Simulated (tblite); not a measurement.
# C2H6GeO2: the cost of one run

Computed with tblite 0.8.0 and PySCF 2.14.0; each step states its level. No surroundings beyond the atoms listed, unless a continuum is named. Atoms count from 0, parts from 1.

## Step 1: The system as given

11 atoms, charge 0, multiplicity 1; geometry: distance geometry start.

## Step 2: Relaxing the cluster with GFN2-xTB

What the job is given:

```
{"job": {"kind": "relax", "xc": "GFN2-xTB", "basis": "xTB"}, "charge": 0, "multiplicity": 1}
C      0.044531     0.574347     0.993613
O     -1.215761    -0.028881     1.126683
Ge    -2.156241     0.192383    -0.379451
O      0.790450    -0.191413     0.120957
C      2.172555     0.129690     0.142064
H     -2.244763    -1.059208    -1.239402
H     -1.411159     1.280203    -1.178696
H     -3.608145     0.664766    -0.101529
H      2.536451    -0.148739     1.166914
H      2.362859     1.191243    -0.058855
H      2.682453    -0.500402    -0.622714
```

With the program's defaults for keys left out, this is: GFN2-xTB geometry optimisation, gas phase.

The run is started by

```console
> OMP_NUM_THREADS=1 python cluster_run.py task.json out
```

This one command runs all jobs of the session in turn.

Q: Estimate the wall time of this first job on 1 thread of AMD EPYC 9R45, shared host.

About 1.3 s.
